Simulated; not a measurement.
# ThPb3 (AuCu3 type): response to moved atoms and strain

Aim: move atoms of ThPb3 (AuCu3 type) or strain its cell, and read the forces, the stress and the rise in energy.

Computed with an electronic-structure code (DFT PBEsol, scalar-relativistic, plane waves, PAW, unless a step's input says otherwise).

## (1) Starting point

Symmetry: Pm-3m, No. 221, cubic system. The conventional cell has a = 4.835 Å, b = 4.835 Å, c = 4.835 Å, α = 90.00°, β = 90.00°, γ = 90.00°. Th (site symmetry m-3m) is surrounded by 12 Pb at 3.42 Å. Around Pb (site symmetry 4/mmm) lie 4 Th at 3.42 Å and 8 Pb at 3.42 Å.

Structure file:

```
CELL_PARAMETERS angstrom
4.83530 0.00000 0.00000
0.00000 4.83530 0.00000
0.00000 0.00000 4.83530
ATOMIC_POSITIONS crystal
Th 0.00000 0.00000 0.00000
Pb 0.00000 0.50000 0.50000
Pb 0.50000 0.50000 0.00000
Pb 0.50000 0.00000 0.50000
```

This cell comes from an earlier session at PBEsol: 28.262 Å³/atom at 0.00 GPa, on a 8×8×8 mesh.

The changes: atom 1 (Th) moved 0.08 Å along y; strain e3 = +0.01, atoms carried along.

## (2) Atom 1 (Th) moved 0.08 Å along y

Contents of input.yaml:

```yaml
crystal:
  lattice:
    - [4.8352977485, 0.0, 0.0]
    - [0.0, 4.8352977485, 0.0]
    - [0.0, 0.0, 4.8352977485]
  atoms:
    - { symbol: Th, position: [0.0, 0.0165449997, 0.0] }
    - { symbol: Pb, position: [0.0, 0.5, 0.5] }
    - { symbol: Pb, position: [0.5, 0.5, 0.0] }
    - { symbol: Pb, position: [0.5, 0.0, 0.5] }
basis:
  ecutwfc: 420
  ecutrho_ratio: 4
kpoints:
  mp_grid: { grid: [8, 8, 8] }
hamiltonian:
  xc: pbesol
scf:
  occupations: { method: gaussian, width: 0.05 }
output:
  forces: true
  stress: true
  eigenvalues: true
```

Run with:

```sh
$ dft run input.yaml --threads 4 --pin off --max-ram 4096MiB --backend cpu --events-out ev --progress --plain --runs-dir out
```

Standard output:

```text
Warning: RAYON_NUM_THREADS=4 ignored (pool sized by the plan → 4); use --threads N
Engine: dft, aarch64-unknown-linux-gnu
Pseudopotentials: kind: paw
Pseudopotential: Th, paw, valence charge 12, recommended cutoff 420 eV (normal), Th.paw
Pseudopotential: Pb, paw, valence charge 14, recommended cutoff 420 eV (normal), Pb.paw
Functional definition: PBEsol
  exchange = pbesol_x
  correlation = pbesol_c
Crystal: 4 atoms, lattice volume = 113.050 Å³
Basis set: ecut = 420 eV, 2205 PW (Γ), exchange–correlation on 72×72×72 points (8 copies of the dense FFT grid, shifted against one another)
Bands: 33, of which v1, the nominal top of the filled ones, is band 27 counted from 1 (26 counted from 0)
Symmetry: 8 space group operations
Space group: P4mm (ITA 99), of the structure as read, at distance tolerance 4.8e-5 Å
k-points: 75 of 512 (time reversal used)
Non-local potential: Th, projectors of the file, l = 0: 3, l = 1: 2, l = 2: 2, l = 3: 3
Non-local potential: Pb, projectors of the file, l = 0: 2, l = 1: 2, l = 2: 2, l = 3: 2
PAW form: soft (Blöchl's): semilocal exchange-correlation on the pseudo side does not see the compensation charge
PAW frozen core: Th, regenerated for the run's functional, and the local potential with it (the file was generated under x = pbe(κ = 0.804, μ = 0.2195149727645171), c = pbe(β = 0.06672455060314922))
PAW frozen core: Pb, regenerated for the run's functional, and the local potential with it (the file was generated under x = pbe(κ = 0.804, μ = 0.2195149727645171), c = pbe(β = 0.06672455060314922))
PAW one-centre angular grid: Th, 590 points (default); XC on 64 Gauss nodes
PAW one-centre angular grid: Pb, 590 points (default); XC on 64 Gauss nodes
Initial density: superposition of atomic densities (neutral atoms: chi_scale 0, normalization atom), corrected by the library's trained network
Initial wavefunctions: pseudopotential atomic-orbital guess
Functional: x = pbesol(κ = 0.804, μ = 0.12345679012345678), c = pbesol(β = 0.046)
SCF iter   1: F=—  HF=-48322.029683 eV  |F-HF|=—  |Δ(HF+E_count)|=         —  Δρ=5.09e-3  dr2=7.39e-2  ethr=1.77e-3  ⟨swp⟩=6.0  Hψ=10550  notcnv=0
preconditioner: auto → Kerker (q_TF=auto, 2.412 Å⁻¹)  [metal: Δε(μ)=0.004 eV  Ē_g=14.563 eV  σ=0.050 eV  W_gap=0.04  n_scr=26 (ndim 8)  ℏωp=25.2 eV  f_vac=0.000  D(μ)=3.61/eV (n_scr^D=26)]
SCF iter   2: F=—  HF=-48322.020317 eV  |F-HF|=—  |Δ(HF+E_count)|=   9.37e-3  Δρ=2.35e-3  dr2=1.44e-2  ethr=1.37e-4  ⟨swp⟩=2.7  Hψ=3818  notcnv=0  defer=74
SCF iter   3: F=—  HF=-48322.017666 eV  |F-HF|=—  |Δ(HF+E_count)|=   2.65e-3  Δρ=5.82e-4  dr2=7.51e-4  ethr=2.67e-5  ⟨swp⟩=2.3  Hψ=3228  notcnv=0  defer=74
SCF iter   4: F=—  HF=-48322.017560 eV  |F-HF|=—  |Δ(HF+E_count)|=   1.06e-4  Δρ=1.51e-4  dr2=6.60e-5  ethr=1.39e-6  ⟨swp⟩=2.8  Hψ=4109  notcnv=0  defer=74
SCF iter   5: F=—  HF=-48322.017557 eV  |F-HF|=—  |Δ(HF+E_count)|=   3.45e-6  Δρ=5.41e-5  dr2=7.41e-6  ethr=1.22e-7  ⟨swp⟩=2.0  Hψ=3093  notcnv=0  defer=74
SCF iter   6: F=—  HF=-48322.017556 eV  |F-HF|=—  |Δ(HF+E_count)|=   1.20e-6  Δρ=1.42e-5  dr2=3.01e-7  ethr=1.37e-8  ⟨swp⟩=2.0  Hψ=3006  notcnv=0  defer=74
SCF iter   7: F=-48322.017556 eV  HF=-48322.017556 eV  |F-HF|=7.93e-10  |Δ(HF+E_count)|=   1.03e-8  Δρ=3.33e-6  dr2=1.44e-8  ethr=1.85e-10  ⟨swp⟩=10.8  Hψ=11968  notcnv=0
SCF 1 converged in 7 iterations: F = -48322.017556 eV  dr2 = 1.44e-8
SCF converged after 7 iterations
Free energy (F): -48322.017556 eV
Harris-Foulkes:  -48322.017556 eV  (|F-HF|=7.93e-10)
Internal energy: -48322.012965 eV  (E = F + TS)
E sigma→0 (E₀):  -48322.015261 eV
Entropy (-TS):   -0.004590 eV (-1.148 meV/atom)
Fermi energy:    13.509519 eV
--- Per-component energies (eV) ---
  E_band       = -33.187478
  E_kinetic    = 1099.995743
  E_local      = -3216.218248  (includes V_loc(G=0)·N_el)
  E_nonlocal   = 1217.023388
  E_hartree    = 1254.565626
  E_xc         = -1043.130955
  E_vxc        = -576.910982  (∫ρ·V_xc dr)
  E_paw        = -42648.535078  (= ΣΔE_a)
  E_vpaw       = -1066.206664  (= ΣTr[D̂ρ^β])
  E_aug_tail   = 0.000131  (compensation charges beyond the density's cutoff)
  E_ewald      = -4986.037252
  E_core_change = 0.323678  (= ΣΔE_core)
  E_smearing   = -0.004590  (= −TS)
  E_closure    = 0.000000  (closes the sum)
  Σ components = -48322.017556   (vs F -48322.017556, Δ=0.00e0)
--- Forces (eV/Å), atoms counted from 1 ---
  atom   1  Th    -0.00000000    -0.45717166     0.00000000
  atom   2  Pb    -0.00000000     0.22786964     0.00000000
  atom   3  Pb    -0.00000000     0.22786964     0.00000000
  atom   4  Pb     0.00000000     0.00143959     0.00000000
  max |Σ_I F_I| component: 7.22e-6 eV/Å
--- Stress (GPa, compression-positive) ---
        0.100057       0.000000       0.000000
        0.000000       0.066509       0.000000
        0.000000       0.000000       0.100057
  P = ⅓ Tr σ = 0.0889 GPa (0.889 kbar)
--- Band table (eV; the first three rows and the last of 75) ---
  k-point 0: bands = ["-26.5739", "-4.5105", "-4.5100", "-4.5100", "-3.5154", "-3.5137", "-3.5137", "-3.5066", "-3.3265", "-3.3246", "-3.2289", "-3.2281", "-3.2281", "-3.1650", "-3.1638", "-2.9958", "-2.9911", "-2.9911", "-2.9909", "1.9578", "6.5981", "6.6087", "10.9183", "10.9286", "10.9286", "13.7336", "13.7336", "13.7487", "14.8303", "14.8440", "14.9204", "14.9312", "14.9312"]
  k-point 1: bands = ["-26.5736", "-4.5537", "-4.5301", "-4.5286", "-3.5111", "-3.4909", "-3.4908", "-3.4838", "-3.3165", "-3.3135", "-3.2342", "-3.2073", "-3.2052", "-3.1703", "-3.1636", "-3.0111", "-3.0108", "-3.0055", "-2.9911", "2.0912", "6.3135", "6.6473", "10.9107", "10.9215", "11.0949", "13.1018", "13.5024", "13.5157", "14.9043", "14.9354", "15.0900", "15.0917", "15.1481"]
  k-point 2: bands = ["-26.5730", "-4.6462", "-4.5753", "-4.5747", "-3.5025", "-3.4313", "-3.4285", "-3.4280", "-3.2933", "-3.2812", "-3.2435", "-3.1941", "-3.1650", "-3.1542", "-3.1521", "-3.0672", "-3.0669", "-3.0325", "-2.9911", "2.4735", "5.6094", "6.7547", "10.8642", "10.8726", "11.5680", "12.1965", "13.2496", "13.2629", "14.9293", "14.9490", "15.1239", "15.2559", "15.2598"]
  k-point 74: bands = ["-26.5698", "-4.5916", "-4.5901", "-4.5901", "-3.4084", "-3.4077", "-3.4077", "-3.3904", "-3.3440", "-3.3440", "-3.3436", "-3.2123", "-3.2109", "-3.2109", "-3.1839", "-3.1797", "-3.0104", "-3.0104", "-3.0101", "4.9852", "4.9852", "4.9862", "8.8373", "10.8158", "10.8158", "10.8201", "14.8879", "14.8976", "14.8976", "15.0087", "15.1225", "15.1225", "15.1353"]
```

Run time: 8.3 s. Hardware: 4 threads of an Arm CPU, shared host; peak memory 0.53 GiB.

Result: volume 28.262 Å³/atom, pressure 0.09 GPa, metallic.

Forces on the atoms, as numbers:

```csv
atom,x (eV/Å),y (eV/Å),z (eV/Å)
Th1,0.000,-0.457,0.000
Pb2,0.000,0.228,0.000
Pb3,0.000,0.228,0.000
```

## (3) Strain e3 = +0.01, atoms carried along

input.yaml: that of step 2 with these lines changed.

```diff
@@ -4,5 +4,5 @@
     - [0.0, 4.8352977485, 0.0]
-    - [0.0, 0.0, 4.8352977485]
+    - [0.0, 0.0, 4.883650726]
   atoms:
-    - { symbol: Th, position: [0.0, 0.0165449997, 0.0] }
+    - { symbol: Th, position: [0.0, 0.0, 0.0] }
     - { symbol: Pb, position: [0.0, 0.5, 0.5] }
```

Run with:

```sh
$ dft run input.yaml --threads 4 --pin off --max-ram 4096MiB --backend cpu --events-out ev --progress --plain --runs-dir out
```

Standard output:

```text
Warning: RAYON_NUM_THREADS=4 ignored (pool sized by the plan → 4); use --threads N
[... 7 set-up lines as earlier in the session ...]
Crystal: 4 atoms, lattice volume = 114.180 Å³
Basis set: ecut = 420 eV, 2229 PW (Γ), exchange–correlation on 72×72×72 points (8 copies of the dense FFT grid, shifted against one another)
Bands: 33, of which v1, the nominal top of the filled ones, is band 27 counted from 1 (26 counted from 0)
Symmetry: 16 space group operations
Space group: P4/mmm (ITA 123), of the structure as read, at distance tolerance 4.9e-5 Å
k-points: 75 of 512
[... 10 set-up lines as earlier in the session ...]
SCF iter   1: F=—  HF=-48322.046620 eV  |F-HF|=—  |Δ(HF+E_count)|=         —  Δρ=5.11e-3  dr2=7.85e-2  ethr=1.77e-3  ⟨swp⟩=6.0  Hψ=10529  notcnv=0
preconditioner: auto → Kerker (q_TF=auto, 2.408 Å⁻¹)  [metal: Δε(μ)=0.009 eV  Ē_g=14.539 eV  σ=0.050 eV  W_gap=0.10  n_scr=26 (ndim 8)  ℏωp=25.1 eV  f_vac=0.000  D(μ)=3.32/eV (n_scr^D=26)]
SCF iter   2: F=—  HF=-48322.036313 eV  |F-HF|=—  |Δ(HF+E_count)|=   1.03e-2  Δρ=2.37e-3  dr2=1.59e-2  ethr=1.45e-4  ⟨swp⟩=2.8  Hψ=3842  notcnv=0  defer=77
SCF iter   3: F=—  HF=-48322.033323 eV  |F-HF|=—  |Δ(HF+E_count)|=   2.99e-3  Δρ=5.95e-4  dr2=8.65e-4  ethr=2.94e-5  ⟨swp⟩=2.4  Hψ=3193  notcnv=0  defer=78
SCF iter   4: F=—  HF=-48322.033175 eV  |F-HF|=—  |Δ(HF+E_count)|=   1.48e-4  Δρ=1.53e-4  dr2=7.35e-5  ethr=1.60e-6  ⟨swp⟩=2.4  Hψ=3669  notcnv=0  defer=77
SCF iter   5: F=—  HF=-48322.033177 eV  |F-HF|=—  |Δ(HF+E_count)|=   1.46e-6  Δρ=5.61e-5  dr2=7.43e-6  ethr=1.36e-7  ⟨swp⟩=2.0  Hψ=3098  notcnv=0  defer=76
SCF iter   6: F=—  HF=-48322.033176 eV  |F-HF|=—  |Δ(HF+E_count)|=   9.62e-7  Δρ=1.48e-5  dr2=3.70e-7  ethr=1.38e-8  ⟨swp⟩=2.1  Hψ=3110  notcnv=0  defer=76
SCF iter   7: F=-48322.033176 eV  HF=-48322.033176 eV  |F-HF|=3.06e-10  |Δ(HF+E_count)|=   4.91e-9  Δρ=3.36e-6  dr2=1.70e-8  ethr=1.85e-10  ⟨swp⟩=10.9  Hψ=12040  notcnv=0
SCF 1 converged in 7 iterations: F = -48322.033176 eV  dr2 = 1.70e-8
SCF converged after 7 iterations
Free energy (F): -48322.033176 eV
Harris-Foulkes:  -48322.033176 eV  (|F-HF|=3.06e-10)
Internal energy: -48322.028339 eV  (E = F + TS)
E sigma→0 (E₀):  -48322.030757 eV
Entropy (-TS):   -0.004837 eV (-1.209 meV/atom)
Fermi energy:    13.347337 eV
--- Per-component energies (eV) ---
  E_band       = -41.600158
  E_kinetic    = 1099.023924
  E_local      = -3238.421652  (includes V_loc(G=0)·N_el)
  E_nonlocal   = 1216.927236
  E_hartree    = 1261.620894
  E_xc         = -1042.750280
  E_vxc        = -576.399821  (∫ρ·V_xc dr)
  E_paw        = -42648.376518  (= ΣΔE_a)
  E_vpaw       = -1065.970868  (= ΣTr[D̂ρ^β])
  E_aug_tail   = 0.000135  (compensation charges beyond the density's cutoff)
  E_ewald      = -4970.375756
  E_core_change = 0.323678  (= ΣΔE_core)
  E_smearing   = -0.004837  (= −TS)
  E_closure    = 0.000000  (closes the sum)
  Σ components = -48322.033176   (vs F -48322.033176, Δ=0.00e0)
--- Forces (eV/Å), atoms counted from 1 ---
  atom   1  Th    -0.00000000     0.00000000     0.00000000
  atom   2  Pb     0.00000000    -0.00000000     0.00000000
  atom   3  Pb    -0.00000000    -0.00000000    -0.00000000
  atom   4  Pb     0.00000000    -0.00000000    -0.00000000
  max |Σ_I F_I| component: 1.28e-28 eV/Å
--- Stress (GPa, compression-positive) ---
       -0.606640      -0.000000      -0.000000
       -0.000000      -0.606640      -0.000000
       -0.000000      -0.000000      -0.734723
  P = ⅓ Tr σ = -0.6493 GPa (-6.493 kbar)
--- Band table (eV; the first three rows and the last of 75) ---
  k-point 0: bands = ["-26.7730", "-4.6987", "-4.6878", "-4.6878", "-3.6717", "-3.6558", "-3.6558", "-3.6535", "-3.4838", "-3.4673", "-3.3863", "-3.3863", "-3.3755", "-3.3223", "-3.3202", "-3.1547", "-3.1530", "-3.1514", "-3.1514", "1.8565", "6.3938", "6.4831", "10.7422", "10.8125", "10.8125", "13.5795", "13.5869", "13.5869", "14.5887", "14.6974", "14.7302", "14.7302", "14.7770"]
  k-point 1: bands = ["-26.7728", "-4.7369", "-4.7060", "-4.7060", "-3.6686", "-3.6328", "-3.6328", "-3.6324", "-3.4753", "-3.4556", "-3.3786", "-3.3676", "-3.3676", "-3.3263", "-3.3221", "-3.1705", "-3.1705", "-3.1642", "-3.1529", "1.9858", "6.1134", "6.5227", "10.8036", "10.8036", "10.9120", "12.9363", "13.3623", "13.3623", "14.7744", "14.7816", "14.9026", "14.9026", "14.9491"]
  k-point 2: bands = ["-26.7723", "-4.8229", "-4.7472", "-4.7472", "-3.6610", "-3.5810", "-3.5723", "-3.5723", "-3.4552", "-3.4233", "-3.3864", "-3.3466", "-3.3223", "-3.3223", "-3.3218", "-3.2244", "-3.2244", "-3.1911", "-3.1529", "2.3566", "5.4267", "6.6257", "10.7526", "10.7526", "11.3873", "12.0472", "13.1155", "13.1155", "14.7822", "14.7939", "14.9388", "15.0565", "15.0565"]
  k-point 74: bands = ["-26.7692", "-4.7703", "-4.7695", "-4.7695", "-3.5597", "-3.5559", "-3.5559", "-3.5404", "-3.4979", "-3.4979", "-3.4834", "-3.3712", "-3.3712", "-3.3590", "-3.3397", "-3.3331", "-3.1703", "-3.1703", "-3.1682", "4.8381", "4.8455", "4.8455", "8.7324", "10.6160", "10.6884", "10.6884", "14.6956", "14.6956", "14.7285", "14.8055", "14.9276", "14.9276", "14.9409"]
```

It took 5.2 s on 4 threads of an Arm CPU, shared host; peak memory 0.57 GiB.

In short: volume 28.545 Å³/atom, pressure -0.65 GPa, metallic.

## (4) The distortions side by side

| change | change of free energy (meV/atom) | largest force (eV/Å) | largest change of stress (GPa) |
| --- | --- | --- | --- |
| atom 1 (Th) moved 0.08 Å along y | 4.57 | 0.457 | 0.10 |
| strain e3 = +0.01, atoms carried along | 0.67 | 0.000 | 0.74 |

Moving atom 1 by 0.08 Å meets a restoring force of 0.457 eV/Å along the move, a force constant of about 5.7 eV/Å². The strain e3 = +0.01 changes that stress component by -0.74 GPa (compression positive), a ratio of 74 GPa; that is a secant over a finite strain with the atoms carried along, not the elastic constant. No change lowers the energy by more than 0.5 meV/atom; other distortions weren't tried. Spin–orbit coupling is left out, though the cell holds Th; in elements this heavy it can shift levels and gaps by tenths of an eV.
